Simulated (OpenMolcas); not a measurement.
# the pair FeCl5···NH32−: a chain of runs, part 2 of 2

OpenMolcas 26.06. Earlier steps stand in the parts before.

## 5. The energy at CASPT2[IPEA 0.1](5,5)/ANO-R1 (sfX2C, RICD fitting, casscf thresholds set, ipea shift 0.1 Eh, pt2 variant SS, real shift 0.1 Eh) (run 11)

Contents of coord.xyz:

```xyz
10

Fe    -0.081710     0.048050    -1.117180
N     -0.016020     0.019720     1.532890
H     -0.504120     0.650740     2.150890
H      0.986370     0.153910     1.584140
H     -0.245780    -0.946200     1.725150
Cl     0.053560    -0.047000    -3.361830
Cl     2.359580     0.028460    -0.503880
Cl    -2.442180     0.035000    -0.782720
Cl    -0.044890     2.409370    -0.715250
Cl    -0.064810    -2.352030    -0.512210
```

Contents of step11.input:

```
* Cl5FeH3N CASPT2

&GATEWAY
  Coord
  coord.xyz
  Basis
  ANO-R1
  Group
  NoSym
  RICD

&SEWARD

&RASSCF
  FileOrb
  $CurrDir/step2.RasOrb
  Spin
  6
  Nactel
  5 0 0
  Inactive
  59
  Ras2
  5
  Thrs
  1e-06 0.01 0.001
  OrbListing
  Nothing

&CASPT2
  IPEA
  0.1
  Shift
  0.1
```

Started as:

```console
export MOLCAS_MEM=1860
pymolcas step11.input > step11.log
```

Standard output:

```text
--- Start Module: gateway ---

                                              &GATEWAY

                       available to each process: 1.9 GB of memory, 1 thread

++    Symmetry information:
      ---------------------

                    Character Table for C1

                             E
                    a        1  x, y, xy, Rz, z, xz, Ry, yz, Rx, I
--

++    Basis set information:
      ----------------------

      Basis set label: FE.ANO-R...5S4P2D1F.

      Electronic valence basis set:
      ------------------
      Associated Effective Charge  26.000000 au
      Associated Actual Charge     26.000000 au
      Nuclear Model: Finite nucleus - Gaussian distribution
        Gaussian exponent, Xi/bohr**(-2):  2.95784E+08

      Shell  nPrim  nBasis  Cartesian Spherical Contaminant
         s      20       5        X
         p      12       4        X
         d       9       2                 X
         f       5       1                 X

      Basis set label: N.ANO-R...3S2P1D.

      Electronic valence basis set:
      ------------------
      Associated Effective Charge   7.000000 au
      Associated Actual Charge      7.000000 au
      Nuclear Model: Finite nucleus - Gaussian distribution
        Gaussian exponent, Xi/bohr**(-2):  6.28656E+08

      Shell  nPrim  nBasis  Cartesian Spherical Contaminant
         s      13       3        X
         p       8       2        X
         d       4       1                 X

      Basis set label: H.ANO-R...2S1P.

      Electronic valence basis set:
      ------------------
      Associated Effective Charge   1.000000 au
      Associated Actual Charge      1.000000 au
      Nuclear Model: Finite nucleus - Gaussian distribution
        Gaussian exponent, Xi/bohr**(-2):  2.12482E+09

      Shell  nPrim  nBasis  Cartesian Spherical Contaminant
         s       7       2        X
         p       4       1        X

      Basis set label: CL.ANO-R...4S3P1D.

      Electronic valence basis set:
      ------------------
      Associated Effective Charge  17.000000 au
      Associated Actual Charge     17.000000 au
      Nuclear Model: Finite nucleus - Gaussian distribution
        Gaussian exponent, Xi/bohr**(-2):  3.84638E+08

      Shell  nPrim  nBasis  Cartesian Spherical Contaminant
         s      17       4        X
         p      11       3        X
         d       7       1                 X
--

++    Molecular structure info:
      -------------------------

                    ************************************************
                    **** Cartesian Coordinates / bohr, angstrom ****
                    ************************************************

     Center  Label                x              y              z                     x              y              z
        1      FE1             -0.154410       0.090801      -2.111164             -0.081710       0.048050      -1.117180
        2      N2              -0.030273       0.037265       2.896742             -0.016020       0.019720       1.532890
        3      H3              -0.952649       1.229720       4.064593             -0.504120       0.650740       2.150890
[... 6 lines of this table left out ...]
       10      CL10            -0.122473      -4.444693      -0.967937             -0.064810      -2.352030      -0.512210

                    ***************************************
                    *    InterNuclear Distances / bohr    *
                    ***************************************

               1 FE1           2 N2            3 H3            4 H4            5 H5            6 CL6
    1 FE1      0.000000
    2 N2       5.009731        0.000000
    3 H3       6.330427        1.906987        0.000000
    4 H4       5.492940        1.913593        3.156242        0.000000
[... 5 lines of this table left out ...]
   10 CL10     4.677467        5.918800        7.629843        6.485753        5.005059        6.929785

               7 CL7           8 CL8           9 CL9          10 CL10
    7 CL7      0.000000
    8 CL8      9.089306        0.000000
    9 CL9      6.406948        6.377422        0.000000
   10 CL10     6.420751        6.386876        9.005998        0.000000

                    *******************************************
                    *    InterNuclear Distances / angstrom    *
                    *******************************************

               1 FE1           2 N2            3 H3            4 H4            5 H5            6 CL6
    1 FE1      0.000000
    2 N2       2.651035        0.000000
    3 H3       3.349917        1.009134        0.000000
    4 H4       2.906739        1.012630        1.670211        0.000000
[... 5 lines of this table left out ...]
   10 CL10     2.475209        3.132094        4.037539        3.432113        2.648563        3.667085

               7 CL7           8 CL8           9 CL9          10 CL10
    7 CL7      0.000000
    8 CL8      4.809854        0.000000
    9 CL9      3.390411        3.374787        0.000000
   10 CL10     3.397715        3.379789        4.765769        0.000000

                    **************************************
                    *    Valence Bond Angles / degree    *
                    **************************************
                          Atom centers                 Phi
                      3 H3       2 N2       4 H4       111.40
                      3 H3       2 N2       5 H5       111.77
                      4 H4       2 N2       5 H5       109.99
--

            Nuclear Potential Energy           1089.18139992 au

--- Stop Module: gateway /rc=_RC_ALL_IS_WELL_ ---
--- Module gateway spent 2 seconds ---

[... 53 lines left out ...]
      Nuclear repulsion energy = 1089.18139992
[... 67 lines left out ...]
                                         RASSCF iterations: Energy and convergence statistics
[... 9 lines left out ...]
      Convergence after  4 iterations
[... 7 lines left out ...]
      Note: transformation to natural orbitals
[... 2 lines left out ...]
      printout of CI-coefficients larger than  0.05 for root  1
      energy=   -3632.524776
      conf/sym  11111     Coeff  Weight
[... 2 lines left out ...]
      Natural orbitals and occupation numbers for root  1
[... 3 lines left out ...]
      *                                                    Final results                                                     *
[... 2 lines left out ...]
++    Final optimization conditions:
[... 3 lines left out ...]
      RASSCF energy for state  1                  -3632.52477573
[... 9 lines left out ...]
      Final state energy(ies):
[... 2 lines left out ...]
::    RASSCF root number  1 Total energy:  -3632.52477573
      Von Neumann Entropy (Root   1) =  2.50000
[... 28 lines left out ...]
      Dipole Moment (debye):
[... 82 lines left out ...]
      NBO located      1.000 non-bonded electrons on atom CL8
      NBO located      1.000 non-bonded electrons on atom CL8
      NBO located      1.000 non-bonded electrons on atom CL8
      NBO located      1.000 non-bonded electrons on atom CL8
      NBO located      1.017 non-bonded electrons on atom CL9
      NBO located      1.005 non-bonded electrons on atom CL9
      NBO located      1.000 non-bonded electrons on atom CL9
      NBO located      1.000 non-bonded electrons on atom CL9
      NBO located      1.000 non-bonded electrons on atom CL9
      NBO located      1.000 non-bonded electrons on atom CL9
      NBO located      1.000 non-bonded electrons on atom CL9
      NBO located      1.016 non-bonded electrons on atom CL10
      NBO located      1.007 non-bonded electrons on atom CL10
      NBO located      1.000 non-bonded electrons on atom CL10
      NBO located      1.000 non-bonded electrons on atom CL10
      NBO located      1.000 non-bonded electrons on atom CL10
      NBO located      1.000 non-bonded electrons on atom CL10
      NBO located      1.000 non-bonded electrons on atom CL10
      The remaining   17.332 electrons are to be considered as diffuse
--

--

      Average orbitals are written to the RASORB file
      Natural orbitals for root   1 are written to the RASORB.1 file
      Spin density orbitals for root   1 are written to the SPDORB.1 file

--- Stop Module: rasscf /rc=_RC_ALL_IS_WELL_ ---
--- Module rasscf spent 10 seconds ---

--- Start Module: caspt2 ---

                                              &CASPT2

                       available to each process: 1.9 GB of memory, 1 thread

++    Wave function specifications:
      -----------------------------

      Number of closed shell electrons          54
      Number of electrons in active shells       5
      Max number of holes in RAS1 space          0
      Max number of electrons in RAS3 space      0
      Number of inactive orbitals               27
      Number of active orbitals                  5
      Number of secondary orbitals              89
      Spin quantum number                      2.5
      State symmetry                             1
      Number of CSFs                             1
      Number of CASSCF root(s) available         1
      CASPT2 state passed to geometry opt.       1
      A file JOBMIX will be created
      This is a high spin open shell RHF reference function
--

++    Orbital specifications:
      -----------------------

      Symmetry species                           1
                                                 a
      Frozen orbitals                           32
      Inactive orbitals                         27
      Active orbitals                            5
      Secondary orbitals                        89
      Deleted orbitals                           0
      Number of basis functions                153
--

++    CASPT2 specifications:
      ----------------------

      Type of calculation                        SS-CASPT2
      Fock operator                              state-specific
      IPEA shift                                 0.10
      Real shift                                 0.10
      Imaginary shift                            0.00
      The input orbitals will be transformed to quasi-canonical
--

--------------------------------------------------------------------------------
 Estimated memory requirements:
  POLY3 :                   250330
  RHS:                     3336344
  SIGMA :                  3277780
  PRPCTL:                        0
 Available workspace:    232477014

++ CASPT2 computation for group   1

********************************************************************************
 Multi-State initialization phase begins for group   1
--------------------------------------------------------------------------------
********************************************************************************
 Compute H0 matrices for state    1
--------------------------------------------------------------------------------
--------------------------------------------------------------------------------
 H0 matrices have been computed.

********************************************************************************
  CASPT2 EQUATION SOLUTION
--------------------------------------------------------------------------------

  Total nr of CASPT2 parameters:
   Before reduction:     4525211
   After  reduction:     4387874

 Variance of |WF0>:       4.9748393126

 The contributions to the second order correlation energy in atomic units.
-----------------------------------------------------------------------------------------------------------------------------
  IT.      VJTU        VJTI        ATVX        AIVX        VJAI        BVAT        BJAT        BJAI        TOTAL       RNORM
-----------------------------------------------------------------------------------------------------------------------------
   1    -0.000000   -0.026783    0.000000   -0.098216   -0.055546   -0.059670   -0.101708   -0.924642   -1.266565    0.015273
   2    -0.000000   -0.026581    0.000000   -0.099038   -0.055795   -0.060055   -0.101897   -0.925166   -1.268531    0.006534
   3    -0.000000   -0.026720    0.000000   -0.099344   -0.055856   -0.060290   -0.101904   -0.925156   -1.269269    0.003941
[... 16 lines of this table left out ...]
  20    -0.000000   -0.026876    0.000000   -0.099017   -0.055771   -0.060057   -0.101837   -0.924992   -1.268550    0.000199

  NOT CONVERGED AFTER MAX ITERATIONS.
-----------------------------------------------------------------------------------------------------------------------------

  FINAL CASPT2 RESULT:

      Reference energy:       -3632.5247757308
      E2 (Non-variational):      -1.2685495067
      Shift correction:          -0.0442032980
      E2 (Variational):          -1.3127528048
      Total energy:           -3633.8375285356
      Residual norm:              0.0001989613
      Reference weight:           0.69340

      Contributions to the CASPT2 correlation energy
      Active & Virtual Only:         -0.0600568416
      One Inactive Excited:          -0.2008534989
      Two Inactive Excited:          -1.0076391662

++ Denominators, etc.
--------------------------------------------------------------------------------------------------------------
 Report on small energy denominators, large coefficients, and large energy contributions.
CASE  SYMM ACTIVE-MIX  NON-ACTIVE INDICES          DENOMINATOR     RHS VALUE       COEFFICIENT     CONTRIBUTION
VJTU     1  Mu1.0001  In1.044                       0.21227375      0.00000000      0.00006767      0.00000000
VJTU     1  Mu1.0002  In1.044                       0.21404137     -0.00000000     -0.00030094      0.00000000
VJTU     1  Mu1.0003  In1.044                       0.21477697      0.00000000      0.00015512      0.00000000
[... 823 lines of this table left out ...]
VJTIM    1  Mu1.0010  In1.059 In1.058               0.20840701     -0.00001378      0.00005304     -0.00000000
--
  A NEW JOBIPH FILE NAMED 'JOBMIX' IS PREPARED.
********************************************************************************

Program received signal SIGSEGV: Segmentation fault - invalid memory reference.

Backtrace for this error:
--- Stop Module: caspt2 /rc=-11 ---
--- Module caspt2 spent 15 seconds ---

.########################.
.# Non-zero return code #.
.########################.

    Timing: Wall=39.46 User=36.57 System=2.78
```

Wall time 40 s (1 thread of Arm Neoverse V2, shared host); peak memory 0.26 GiB.

The iterations ended before the threshold was met.

## 6. All runs side by side

| run | level | integral approximation | active rule | partner | energy (Eh) | wall time |
| --- | --- | --- | --- | --- | --- | --- |
| 1 | ROHF/ANO-R0 (sfX2C) | none | – | base | -3631.605336 | 18 s |
| 2 | CASSCF(5,5)/ANO-R1 (sfX2C, RICD fitting) | RICD | metal d | base | -3632.524776 | 55 s |
| 3 | CASSCF(5,5)/ANO-R1 (sfX2C, RICD fitting, multiplet size 6, second multiplicity 4, second roots 10) | RICD | metal d | base | -3632.524776 | 57 s |
| 4 | CASPT2[IPEA 0](5,5)/ANO-R1 (sfX2C, RICD fitting, ipea shift 0 Eh, multiplet size 6, pt2 variant SS, second multiplicity 4) | RICD | metal d | base | -3633.848061 | 2.6 min |
| 5 | SC-NEVPT2(5,5)/ANO-R1 (sfX2C, RICD fitting, pt2 variant SC-NEVPT2) | RICD | metal d | base | crashed | 28 s |
| 6 | MC-PDFT[trevPBE](5,5)/ANO-R1 (sfX2C, RICD fitting) | RICD | metal d | base | -3637.092291 | 29 s |
| 7 | CASPT2[IPEA 0](5,5)/ANO-R1 (sfX2C, RICD fitting, ipea shift 0 Eh, pt2 variant SS) | RICD | metal d | other spin | -3633.799717 | 1.7 min |
| 8 | SC-NEVPT2(5,5)/ANO-R1 (sfX2C, RICD fitting, pt2 variant SC-NEVPT2) | RICD | metal d | other spin | -3633.758289 | 98 s |
| 9 | CASPT2[IPEA 0](5,5)/ANO-R1 (sfX2C, RICD fitting, ipea shift 0 Eh, pt2 variant SS) | RICD | metal d | base | -3633.848061 | 35 s |
| 10 | SC-NEVPT2(5,5)/ANO-R1 (sfX2C, RICD fitting, pt2 variant SC-NEVPT2) | RICD | metal d | base | crashed | 28 s |
| 11 | CASPT2[IPEA 0.1](5,5)/ANO-R1 (sfX2C, RICD fitting, casscf thresholds set, ipea shift 0.1 Eh, pt2 variant SS, real shift 0.1 Eh) | RICD | metal d | base | not converged | 40 s |

## 7. Summary of results

What follows sums up all 2 parts.

| quantity | value |
| --- | --- |
| run 9, CASPT2[IPEA 0](5,5)/ANO-R1: total energy | -3633.84806 Eh |
| vertical energy of the quartet above the sextet | 1.316 eV |

At this shape the quartet lies 1.32 eV (30 kcal/mol) above the sextet. In run 1 the basis is minimal, so the values are rough. All runs together took 11 min, the longest 2.6 min. 3 of the 11 runs did not end normally.

A small anion of this charge may not be bound in the gas phase; the finite basis can hold electrons that would leave.
